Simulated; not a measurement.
**Al started on an O site and O started in the widest void in perovskite KNbO3, 41 atoms, charge 0**

Aim: let the atoms about the defect relax, then read the frontier levels and the spin by PBEsol and HSE06.

All numbers are computed with an electronic-structure code (PAW, plane waves).

### 1 The system as built

41 atoms (8 K, 8 Nb, 24 O, 1 Al); a = 7.973 Å, b = 7.973 Å, c = 7.973 Å, α = 90.00°, β = 90.00°, γ = 90.00°. All atoms were shaken off their sites by about 0.02 Å along each axis. Defect site 1: (0.250, 0.250, 0.500). Defect site 2: (1.000, 0.250, 0.500). Starting moments add up to 1 μB.

The runs, in order: (2) PBEsol relaxation at the single k point (¼, ¼, ¼), on 8 threads of Intel Xeon 6975P-C; (3) HSE06 single point at the single k point (¼, ¼, ¼), on 8 threads of Intel Xeon 6975P-C.

### 2 Relaxation of the positions (PBEsol)

in.yaml

```yaml
crystal:
  lattice:
    - [7.972960, 0.000000, 0.000000]
    - [0.000000, 7.972960, 0.000000]
    - [0.000000, 0.000000, 7.972960]
  atoms:
    - { symbol: K, position: [0.000462, 0.003575, 0.999422] }
    - { symbol: K, position: [0.999003, 0.999715, 0.495285], spin: 0.111 }
    - { symbol: K, position: [0.998346, 0.501435, 0.003258] }
    - { symbol: K, position: [0.996283, 0.504222, 0.501335], spin: 0.111 }
    - { symbol: K, position: [0.496379, 0.999176, 0.000838] }
    - { symbol: K, position: [0.501936, 0.000082, 0.502043] }
    - { symbol: K, position: [0.498333, 0.499077, 0.000092] }
    - { symbol: K, position: [0.493737, 0.496970, 0.504086] }
    - { symbol: Nb, position: [0.248340, 0.252984, 0.243639], spin: 0.111 }
    - { symbol: Nb, position: [0.249727, 0.250637, 0.750932], spin: 0.111 }
    - { symbol: Nb, position: [0.253987, 0.752346, 0.245943] }
    - { symbol: Nb, position: [0.251056, 0.749084, 0.749854] }
    - { symbol: Nb, position: [0.751922, 0.249010, 0.248932] }
    - { symbol: Nb, position: [0.749205, 0.249369, 0.750690] }
    - { symbol: Nb, position: [0.750224, 0.752780, 0.248594] }
    - { symbol: Nb, position: [0.753695, 0.749021, 0.749527] }
    - { symbol: O, position: [0.247522, 0.246768, 0.999382] }
    - { symbol: O, position: [0.253394, 0.751128, 0.998117] }
    - { symbol: O, position: [0.251002, 0.747858, 0.506267] }
    - { symbol: O, position: [0.753364, 0.246815, 0.998922] }
    - { symbol: O, position: [0.748366, 0.251813, 0.499042], spin: 0.111 }
    - { symbol: O, position: [0.747328, 0.749291, 0.002599] }
    - { symbol: O, position: [0.752308, 0.753012, 0.499260] }
    - { symbol: O, position: [0.996857, 0.250597, 0.246587], spin: 0.111 }
    - { symbol: O, position: [0.001202, 0.251182, 0.750136], spin: 0.111 }
    - { symbol: O, position: [0.003995, 0.751584, 0.252256] }
    - { symbol: O, position: [0.001120, 0.750105, 0.752839] }
    - { symbol: O, position: [0.500676, 0.251635, 0.251841] }
    - { symbol: O, position: [0.500224, 0.246950, 0.751965] }
    - { symbol: O, position: [0.504797, 0.746082, 0.252402] }
    - { symbol: O, position: [0.503764, 0.747914, 0.748112] }
    - { symbol: O, position: [0.247365, 0.998528, 0.252009] }
    - { symbol: O, position: [0.252682, 0.002218, 0.751455] }
    - { symbol: O, position: [0.249784, 0.501397, 0.247117] }
    - { symbol: O, position: [0.248964, 0.503637, 0.751995] }
    - { symbol: O, position: [0.747230, 0.001931, 0.253669] }
    - { symbol: O, position: [0.744227, 0.001588, 0.752268] }
    - { symbol: O, position: [0.745156, 0.499518, 0.247075] }
    - { symbol: O, position: [0.753380, 0.496524, 0.747218] }
    - { symbol: O, position: [0.998191, 0.249341, 0.496388], spin: 0.111 }
    - { symbol: Al, position: [0.248331, 0.250314, 0.498169], spin: 0.111 }
  symmetry: { detect: false }
kpoints:
  mp_grid: { grid: [1, 1, 1], shift: [0.25, 0.25, 0.25] }
hamiltonian:
  xc: pbesol
magnetization:
  spin_polarized: true
scf:
  occupations: { method: fermi_dirac, width: 0.01 }
relax:
  f_tol: 0.03
  max_steps: 80
  escape_saddle: false
  adjacent_minimum: "off"
output:
  forces: true
  eigenvalues: true
  populations: true
```

Launch:

```bash
dft run in.yaml --threads 8 --pin off --max-ram 13300MiB --runs-dir r --events-out ev --progress --plain
```

Log:

```text
Pseudopotentials: kind: paw
Functional definition: PBEsol
  exchange = pbesol_x
  correlation = pbesol_c
Crystal: 41 atoms, lattice volume = 506.826 Å³
Basis set: ecut = 420 eV, 9843 PW (Γ), exchange–correlation on 108×108×108 points (8 copies of the dense FFT grid, shifted against one another)
Bands: 203, of which v1, the nominal top of the filled ones, is band 162 counted from 1 (161 counted from 0)
Symmetry: 1 space group operations
k-points: 1
Non-local potential: K, projectors of the file, l = 0: 3, l = 1: 2, l = 2: 2
Non-local potential: Nb, projectors of the file, l = 0: 3, l = 1: 2, l = 2: 2, l = 3: 1
Non-local potential: O, projectors of the file, l = 0: 2, l = 1: 2, l = 2: 1
Non-local potential: Al, projectors of the file, l = 0: 2, l = 1: 2, l = 2: 1
PAW form: soft (Blöchl's): semilocal exchange-correlation on the pseudo side does not see the compensation charge
PAW frozen core: K, regenerated for the run's functional, and the local potential with it (the file was generated under x = pbe(κ = 0.804, μ = 0.2195149727645171), c = pbe(β = 0.06672455060314922))
PAW frozen core: Nb, regenerated for the run's functional, and the local potential with it (the file was generated under x = pbe(κ = 0.804, μ = 0.2195149727645171), c = pbe(β = 0.06672455060314922))
PAW frozen core: O, regenerated for the run's functional, and the local potential with it (the file was generated under x = pbe(κ = 0.804, μ = 0.2195149727645171), c = pbe(β = 0.06672455060314922))
PAW frozen core: Al, regenerated for the run's functional, and the local potential with it (the file was generated under x = pbe(κ = 0.804, μ = 0.2195149727645171), c = pbe(β = 0.06672455060314922))
PAW one-centre angular grid: K, 110 points (default); XC on 64 Gauss nodes
PAW one-centre angular grid: Nb, 590 points (default); XC on 64 Gauss nodes
PAW one-centre angular grid: O, 110 points (default); XC on 64 Gauss nodes
PAW one-centre angular grid: Al, 110 points (default); XC on 64 Gauss nodes
Initial density: superposition of atomic densities (chi_scale 0.1, normalization cell, long waves kept (reshape's long-wave potential 0.19 eV rms))
Starting moments: Σ|m| = 0.999 μB on 9 of 41 sites
Initial wavefunctions: pseudopotential atomic-orbital guess
Functional: x = pbesol(κ = 0.804, μ = 0.12345679012345678), c = pbesol(β = 0.046)
SCF iter   1: F=—  HF=-62107.914225 eV  |F-HF|=—  |Δ(HF+E_count)|=         —  Δρ=4.12e-2 (↑4.12e-2 ↓4.09e-2)  dr2=5.93e1  dr2_m=7.18e-2  M=0.992 μB ∫|m|=1.040 μB  β_m=0.30  ethr=3.10e-3  ⟨swp⟩=5.0  Hψ=1442  notcnv=0  defer=36
Mixer restart at iter 1: flushing history
[... from here the SCF cycle lines were not kept, up to the last twenty ...]
preconditioner: auto → Resta (q_TF=auto, 2.531 Å⁻¹)  ε∞=4.9  [insulator: Δε(μ)=0.111 eV  Ē_g=13.063 eV  σ=0.010 eV  W_gap=0.99  n_scr=146 (ndim 8)  ℏωp=25.7 eV  f_vac=0.000  D(μ)=0.78/eV (n_scr^D=0)  ε∞_Penn≈4.9]
spin=Collinear: Resta preconditioning applied to the charge; magnetization (m = ρ↑ − ρ↓) channel mixes plain (no charge-response kernel on spin).
SCF iter   2: F=—  HF=-62098.934414 eV  |F-HF|=—  |Δ(HF+E_count)|=    8.98e0  Δρ=2.58e-2 (↑2.46e-2 ↓2.58e-2)  dr2=1.88e1  dr2_m=6.88e-2  M=1.000 μB ∫|m|=1.063 μB  β_m=0.46  ethr=3.10e-3  ⟨swp⟩=3.0  Hψ=691  notcnv=0  defer=66
SCF iter   3: F=—  HF=-62098.511872 eV  |F-HF|=—  |Δ(HF+E_count)|=   4.23e-1  Δρ=1.14e-2 (↑1.03e-2 ↓1.14e-2)  dr2=2.55e0  dr2_m=5.37e-2  M=0.998 μB ∫|m|=1.158 μB  β_m=0.61  ethr=3.10e-3  ⟨swp⟩=3.0  Hψ=698  notcnv=0  defer=66
SCF iter   4: F=—  HF=-62099.870908 eV  |F-HF|=—  |Δ(HF+E_count)|=    1.36e0  Δρ=6.21e-3 (↑6.02e-3 ↓6.21e-3)  dr2=7.44e-1  dr2_m=1.85e-2  M=1.000 μB ∫|m|=1.174 μB  β_m=0.61  ethr=7.90e-4  ⟨swp⟩=3.0  Hψ=744  notcnv=0  defer=66
SCF iter   5: F=—  HF=-62099.781346 eV  |F-HF|=—  |Δ(HF+E_count)|=   8.96e-2  Δρ=3.09e-3 (↑2.69e-3 ↓3.09e-3)  dr2=1.60e-1  dr2_m=3.74e-3  M=1.000 μB ∫|m|=1.336 μB  β_m=0.64  ethr=2.30e-4  ⟨swp⟩=2.0  Hψ=630  notcnv=0  defer=66
SCF iter   6: F=—  HF=-62099.766253 eV  |F-HF|=—  |Δ(HF+E_count)|=         —  Δρ=3.13e-3 (↑1.97e-3 ↓3.13e-3)  dr2=4.56e-2  dr2_m=1.98e-2  M=1.000 μB ∫|m|=1.397 μB  β_m=0.64  ethr=4.95e-5  ⟨swp⟩=2.0  Hψ=653  notcnv=0  defer=66
Mixer restart at iter 6: flushing history
SCF iter   7: F=—  HF=-62099.775516 eV  |F-HF|=—  |Δ(HF+E_count)|=   9.26e-3  Δρ=1.71e-3 (↑1.41e-3 ↓1.71e-3)  dr2=2.64e-2  dr2_m=5.37e-3  M=1.000 μB ∫|m|=1.469 μB  β_m=0.64  ethr=1.41e-5  ⟨swp⟩=2.5  Hψ=666  notcnv=0  defer=66
SCF iter   8: F=—  HF=-62099.775714 eV  |F-HF|=—  |Δ(HF+E_count)|=   1.98e-4  Δρ=1.72e-3 (↑1.18e-3 ↓1.72e-3)  dr2=1.57e-2  dr2_m=6.93e-3  M=1.000 μB ∫|m|=1.462 μB  β_m=0.38  ethr=8.16e-6  ⟨swp⟩=2.0  Hψ=693  notcnv=0  defer=66
SCF iter   9: F=—  HF=-62099.768725 eV  |F-HF|=—  |Δ(HF+E_count)|=   6.99e-3  Δρ=5.75e-4 (↑5.50e-4 ↓5.75e-4)  dr2=7.28e-4  dr2_m=1.29e-3  M=1.000 μB ∫|m|=1.507 μB  β_m=0.60  ethr=4.87e-6  ⟨swp⟩=2.0  Hψ=650  notcnv=0  defer=66
SCF iter  10: F=—  HF=-62099.768674 eV  |F-HF|=—  |Δ(HF+E_count)|=   5.07e-5  Δρ=1.80e-4 (↑1.80e-4 ↓1.35e-4)  dr2=3.10e-4  dr2_m=3.56e-5  M=1.000 μB ∫|m|=1.537 μB  β_m=0.64  ethr=2.25e-7  ⟨swp⟩=2.5  Hψ=836  notcnv=0  defer=66
SCF iter  11: F=—  HF=-62099.768843 eV  |F-HF|=—  |Δ(HF+E_count)|=   1.68e-4  Δρ=8.68e-5 (↑8.68e-5 ↓7.41e-5)  dr2=6.11e-5  dr2_m=1.56e-5  M=1.000 μB ∫|m|=1.541 μB  β_m=0.68  ethr=9.59e-8  ⟨swp⟩=2.0  Hψ=686  notcnv=0  defer=66
SCF iter  12: F=—  HF=-62099.768848 eV  |F-HF|=—  |Δ(HF+E_count)|=   5.41e-6  Δρ=4.03e-5 (↑3.48e-5 ↓4.03e-5)  dr2=1.21e-5  dr2_m=4.13e-6  M=1.000 μB ∫|m|=1.545 μB  β_m=0.80  ethr=1.89e-8  ⟨swp⟩=2.0  Hψ=644  notcnv=0  defer=66
SCF iter  13: F=—  HF=-62099.768848 eV  |F-HF|=—  |Δ(HF+E_count)|=   1.48e-7  Δρ=1.82e-5 (↑1.31e-5 ↓1.82e-5)  dr2=4.00e-6  dr2_m=2.16e-7  M=1.000 μB ∫|m|=1.547 μB  β_m=0.71  ethr=3.76e-9  ⟨swp⟩=2.0  Hψ=706  notcnv=0  defer=66
SCF iter  14: F=-62099.768846 eV  HF=-62099.768848 eV  |F-HF|=1.94e-6  |Δ(HF+E_count)|=   1.56e-8  Δρ=1.02e-5 (↑7.76e-6 ↓1.02e-5)  dr2=2.22e-6  dr2_m=4.72e-8  M=1.000 μB ∫|m|=1.547 μB  ethr=1.24e-9  ⟨swp⟩=11.0  Hψ=2073  notcnv=0
SCF 1 converged in 14 iterations: F = -62099.768846 eV  dr2 = 2.22e-6
relax step   1: F+E_penalty+E_count = -62099.76884617 eV  Δ(F+E_penalty+E_count) = +0.000e0 eV  max|allowed force component| = 1.316e1 eV/Å  Δτ_max = 0.0000 Å  (14 SCF iters, dr2 threshold 2.25e-5 eV, accepted)
[... from here on, the SCF cycles and remarks between the steps are left out ...]
relax step   2: F+E_penalty+E_count = -62104.99214572 eV  Δ(F+E_penalty+E_count) = -5.223e0 eV  max|allowed force component| = 7.586e0 eV/Å  Δτ_max = 0.1949 Å  (11 SCF iters, dr2 threshold 1.00e-4 eV, accepted)
relax step   3: F+E_penalty+E_count = -62107.08857365 eV  Δ(F+E_penalty+E_count) = -2.096e0 eV  max|allowed force component| = 4.081e0 eV/Å  Δτ_max = 0.1949 Å  (7 SCF iters, dr2 threshold 1.00e-4 eV, accepted)
relax step   4: F+E_penalty+E_count = -62108.44419719 eV  Δ(F+E_penalty+E_count) = -1.356e0 eV  max|allowed force component| = 2.630e0 eV/Å  Δτ_max = 0.2000 Å  (8 SCF iters, dr2 threshold 1.00e-4 eV, accepted)
relax step   5: F+E_penalty+E_count = -62109.94511894 eV  Δ(F+E_penalty+E_count) = -1.501e0 eV  max|allowed force component| = 2.834e0 eV/Å  Δτ_max = 0.1960 Å  (10 SCF iters, dr2 threshold 1.00e-4 eV, accepted)
relax step   6: F+E_penalty+E_count = -62111.26870246 eV  Δ(F+E_penalty+E_count) = -1.324e0 eV  max|allowed force component| = 2.185e0 eV/Å  Δτ_max = 0.1952 Å  (10 SCF iters, dr2 threshold 1.00e-4 eV, accepted)
relax step   7: F+E_penalty+E_count = -62112.27209573 eV  Δ(F+E_penalty+E_count) = -1.003e0 eV  max|allowed force component| = 2.215e0 eV/Å  Δτ_max = 0.2000 Å  (10 SCF iters, dr2 threshold 1.00e-4 eV, accepted)
relax step   8: F+E_penalty+E_count = -62113.46502071 eV  Δ(F+E_penalty+E_count) = -1.193e0 eV  max|allowed force component| = 2.108e0 eV/Å  Δτ_max = 0.1951 Å  (10 SCF iters, dr2 threshold 1.00e-4 eV, accepted)
relax step   9: F+E_penalty+E_count = -62114.61568191 eV  Δ(F+E_penalty+E_count) = -1.151e0 eV  max|allowed force component| = 1.853e0 eV/Å  Δτ_max = 0.1951 Å  (10 SCF iters, dr2 threshold 1.00e-4 eV, accepted)
relax step  10: F+E_penalty+E_count = -62115.47317333 eV  Δ(F+E_penalty+E_count) = -8.575e-1 eV  max|allowed force component| = 2.149e0 eV/Å  Δτ_max = 0.1950 Å  (11 SCF iters, dr2 threshold 1.00e-4 eV, accepted)
relax step  11: F+E_penalty+E_count = -62115.44939520 eV  Δ(F+E_penalty+E_count) = +2.378e-2 eV  max|allowed force component| = 5.493e0 eV/Å  Δτ_max = 0.1974 Å  (12 SCF iters, dr2 threshold 1.00e-4 eV, rejected (line search))
relax step  12: F+E_penalty+E_count = -62115.81258239 eV  Δ(F+E_penalty+E_count) = -3.394e-1 eV  max|allowed force component| = 9.538e-1 eV/Å  Δτ_max = 0.0961 Å  (17 SCF iters, accepted)
relax step  13: F+E_penalty+E_count = -62116.02784823 eV  Δ(F+E_penalty+E_count) = -2.153e-1 eV  max|allowed force component| = 1.396e0 eV/Å  Δτ_max = 0.1000 Å  (10 SCF iters, dr2 threshold 1.00e-4 eV, accepted)
relax step  14: F+E_penalty+E_count = -62116.38004270 eV  Δ(F+E_penalty+E_count) = -3.522e-1 eV  max|allowed force component| = 1.587e0 eV/Å  Δτ_max = 0.1458 Å  (10 SCF iters, dr2 threshold 1.00e-4 eV, accepted)
relax step  15: F+E_penalty+E_count = -62116.87242903 eV  Δ(F+E_penalty+E_count) = -4.924e-1 eV  max|allowed force component| = 1.003e0 eV/Å  Δτ_max = 0.2000 Å  (11 SCF iters, dr2 threshold 1.00e-4 eV, accepted)
relax step  16: F+E_penalty+E_count = -62116.97698068 eV  Δ(F+E_penalty+E_count) = -1.046e-1 eV  max|allowed force component| = 3.190e-1 eV/Å  Δτ_max = 0.1148 Å  (11 SCF iters, dr2 threshold 1.00e-4 eV, accepted)
relax step  17: F+E_penalty+E_count = -62116.97428204 eV  Δ(F+E_penalty+E_count) = +2.699e-3 eV  max|allowed force component| = 4.587e-1 eV/Å  Δτ_max = 0.0302 Å  (11 SCF iters, dr2 threshold 1.03e-5 eV, rejected (line search))
relax step  18: F+E_penalty+E_count = -62116.98582527 eV  Δ(F+E_penalty+E_count) = -8.845e-3 eV  max|allowed force component| = 1.819e-1 eV/Å  Δτ_max = 0.0147 Å  (16 SCF iters, accepted)
relax step  19: F+E_penalty+E_count = -62116.98498497 eV  Δ(F+E_penalty+E_count) = +8.403e-4 eV  max|allowed force component| = 1.665e-1 eV/Å  Δτ_max = 0.0181 Å  (12 SCF iters, dr2 threshold 3.35e-6 eV, rejected (line search))
relax step  20: F+E_penalty+E_count = -62116.98930682 eV  Δ(F+E_penalty+E_count) = -3.482e-3 eV  max|allowed force component| = 2.714e-2 eV/Å  Δτ_max = 0.0088 Å  (15 SCF iters, accepted)
SCF converged after 15 iterations
Magnetization: 1.0016 μB (162.0008 up, 160.9992 down)
Absolute magnetization: 1.4903 μB (∫|ρ↑−ρ↓|, with the PAW one-centre terms)
Spin contamination: 0.2334 ħ² per cell (⟨S²⟩ above its minimum at these occupations)
Per-site moments (μB) at R_I (Å): [(0.0013299047774474227, 1.1511716941673453), (0.0009190325331177904, 1.1453284387946039), (0.001192225765390596, 1.1408022317081339), (0.0008464495877920885, 1.1410478571794784), (0.0009001989349018324, 1.1458736650312193), (0.001708560165947245, 1.011562935178369), (0.0008789679966539277, 1.1396429211088477), (0.0015481781265936048, 1.0154301321876937), (0.01009 [...]
Free energy (F): -62116.989307 eV
Harris-Foulkes:  -62116.989307 eV  (|F-HF|=3.39e-9)
Internal energy: -62116.988425 eV  (E = F + TS)
E sigma→0 (E₀):  -62116.988866 eV
Entropy (-TS):   -0.000882 eV (-0.022 meV/atom)
Fermi energy:    11.437853 eV
--- Per-component energies (eV) ---
  E_band       = -1597.748043
  E_kinetic    = 9453.082364
  E_local      = -18910.176709  (includes V_loc(G=0)·N_el)
  E_nonlocal   = 2213.618456
  E_hartree    = 6455.283853
  E_xc         = -4272.730991
  E_vxc        = -5310.526154  (∫ρ·V_xc dr)
  E_paw        = -34338.440340  (= ΣΔE_a)
  E_vpaw       = -1954.372764  (= ΣTr[D̂ρ^β])
  E_aug_tail   = 0.058649  (compensation charges beyond the density's cutoff)
  E_ewald      = -22720.922507
  E_core_change = 3.238802  (= ΣΔE_core)
  E_smearing   = -0.000882  (= −TS)
  E_closure    = 0.000000  (closes the sum)
  Σ components = -62116.989307   (vs F -62116.989307, Δ=0.00e0)
--- Forces (eV/Å), atoms counted from 1 ---
  atom   1  K     -0.00056617     0.00472564    -0.00061836
  atom   2  K      0.00004073     0.00444900     0.00058258
[... 1 atom left out ...]
  atom   4  K      0.00317459     0.00016035    -0.00193438
[... 4 atoms left out ...]
  atom   9  Nb    -0.00396308    -0.00591508     0.00645677
  atom  10  Nb     0.00018881     0.00948476    -0.01217308
[... 1 atom left out ...]
  atom  12  Nb     0.01339153     0.00848876    -0.01287836
  atom  13  Nb     0.02403930     0.02288598    -0.00080397
[... 2 atoms left out ...]
  atom  16  Nb     0.00761554     0.00715495     0.02714073
[... 2 atoms left out ...]
  atom  19  O     -0.01087520    -0.00091558     0.01689193
[... 2 atoms left out ...]
  atom  22  O     -0.00975225     0.00480340    -0.01975181
  atom  23  O     -0.00377146     0.00023544    -0.02545059
  atom  24  O     -0.00792901    -0.00566583    -0.00638394
  atom  25  O     -0.00366223    -0.00653816     0.00721277
[... 5 atoms left out ...]
  atom  31  O     -0.02089837    -0.00203306     0.00278883
  atom  32  O     -0.00390474    -0.00404112     0.00020462
[... 7 atoms left out ...]
  atom  40  O      0.00452639    -0.00399590    -0.01496427
  atom  41  Al     0.00022791    -0.01238484     0.01761412
  max |Σ_I F_I| component: 2.33e-5 eV/Å
--- Band table (eV) ---
  k-point 0 ↑: bands = [... 149 lower levels ..., "7.8182", "7.8381", "7.8417", "7.8691", "7.8741", "7.9263", "8.4498", "8.5141", "8.5214", "8.5291", "8.6100", "11.3482", "11.3863", "11.4928", "11.4976", "11.5449", "11.5561", "12.7621", "12.8736", "12.9747", "12.9776", "13.0170", "13.0450", "13.0695", ... 30 higher levels ...]
[... 1 line left out ...]
--- Relaxed structure (20 steps of the walk, 17 accepted, 0 SCFs on fresh bases) ---
  F+E_penalty+E_count = -62116.98930682 eV   max|allowed force component| = 2.714e-2 eV/Å
  atoms:
    - { symbol: K, position: [-0.01313363264331659, -0.0024029716769390147, 0.9993950167162882] }
    - { symbol: K, position: [0.9870775547470745, 0.9973691618402859, 0.4995620051496748] }
[... 1 atom left out ...]
    - { symbol: K, position: [0.9882052015396762, 0.5050477733815761, 0.500289812124648] }
[... 4 atoms left out ...]
    - { symbol: Nb, position: [0.22738825399492715, 0.2532851436787606, 0.2400462348442724] }
    - { symbol: Nb, position: [0.23032356449242497, 0.25482901629557325, 0.757045844200092] }
[... 13 atoms left out ...]
    - { symbol: O, position: [0.9872498178420657, 0.24862571120032426, 0.24968242524169526] }
    - { symbol: O, position: [-0.01263223402856637, 0.2493449765976092, 0.7497310146012234] }
[... 6 atoms left out ...]
    - { symbol: O, position: [0.23719557852936163, 1.0006166435259691, 0.24921704126424013] }
[... 7 atoms left out ...]
    - { symbol: O, position: [1.2624050141772163, 0.24880623980498376, 0.4997814248626263] }
    - { symbol: Al, position: [0.4867864659542225, 0.24885350193395794, 0.4994582218202106] }
--- Löwdin populations: 41 sites ---
  site symbol       q [e]    m [muB]
     0      K      8.1847     0.0013
     1      K      8.1871     0.0008
[... 1 atom left out ...]
     3      K      8.1873     0.0007
[... 4 atoms left out ...]
     8     Nb     11.6746     0.0240
     9     Nb     11.6872     0.0309
[... 13 atoms left out ...]
    23      O      6.6052     0.0002
    24      O      6.6056    -0.0003
[... 6 atoms left out ...]
    31      O      6.6933    -0.0031
[... 7 atoms left out ...]
    39      O      6.7540    -0.0017
    40     Al      1.9422    -0.0022
  spilling = 0.005637 (of n_electrons = 323.000000)
```

It took 86 s on 8 threads of Intel Xeon 6975P-C, shared host; peak memory 1.5 GiB.

The walk:

```
accepted step  energy change (eV)  largest force component (eV/Å)  SCF cycles
            1               0.000                          13.157          14
            2              -5.223                           7.586          11
            3              -7.320                           4.081           7
            4              -8.675                           2.630           8
            5             -10.176                           2.834          10
            6             -11.500                           2.185          10
            7             -12.503                           2.215          10
            8             -13.696                           2.108          10
            9             -14.847                           1.853          10
           10             -15.704                           2.149          11
           11             -16.044                           0.954          17
           12             -16.259                           1.396          10
           13             -16.611                           1.587          10
           14             -17.104                           1.003          11
           15             -17.208                           0.319          11
           16             -17.217                           0.182          16
           17             -17.220                           0.027          15
```

Largest shifts, less the median shift:

```
atom  shift (Å)      dx      dy      dz
 O40      2.210   2.209  -0.002   0.027
Al41      2.004   2.004  -0.009   0.010
  K8      0.491   0.068   0.486  -0.015
  K6      0.467  -0.005  -0.466  -0.020
 O29      0.224  -0.002   0.018  -0.223
 O21      0.196  -0.194  -0.031   0.005
 O28      0.187  -0.005  -0.019   0.186
Nb14      0.112   0.087   0.008   0.071
```

Distances from the placed atom Al41:

```
atom  before (Å)  after (Å)  own shift (Å)
 O28       2.812      1.789          0.216
 O21       3.986      1.789          0.299
 O40       1.994      1.789          2.107
 O29       2.851      1.790          0.247
  K6       2.841      2.452          0.481
  K8       2.775      2.462          0.485
Nb10       2.015      2.898          0.166
Nb13       4.429      2.898          0.081
```

At the single k point (¼, ¼, ¼) the filled levels end at 11.386 eV and the empty ones begin at 11.493 eV, a spacing of 0.11 eV.

Largest Löwdin moments: Nb16 +0.22, Nb15 +0.21, Nb12 +0.20, Nb11 +0.20, Nb14 +0.05, Nb13 +0.04.

(Part 1 of 2 ends here.)
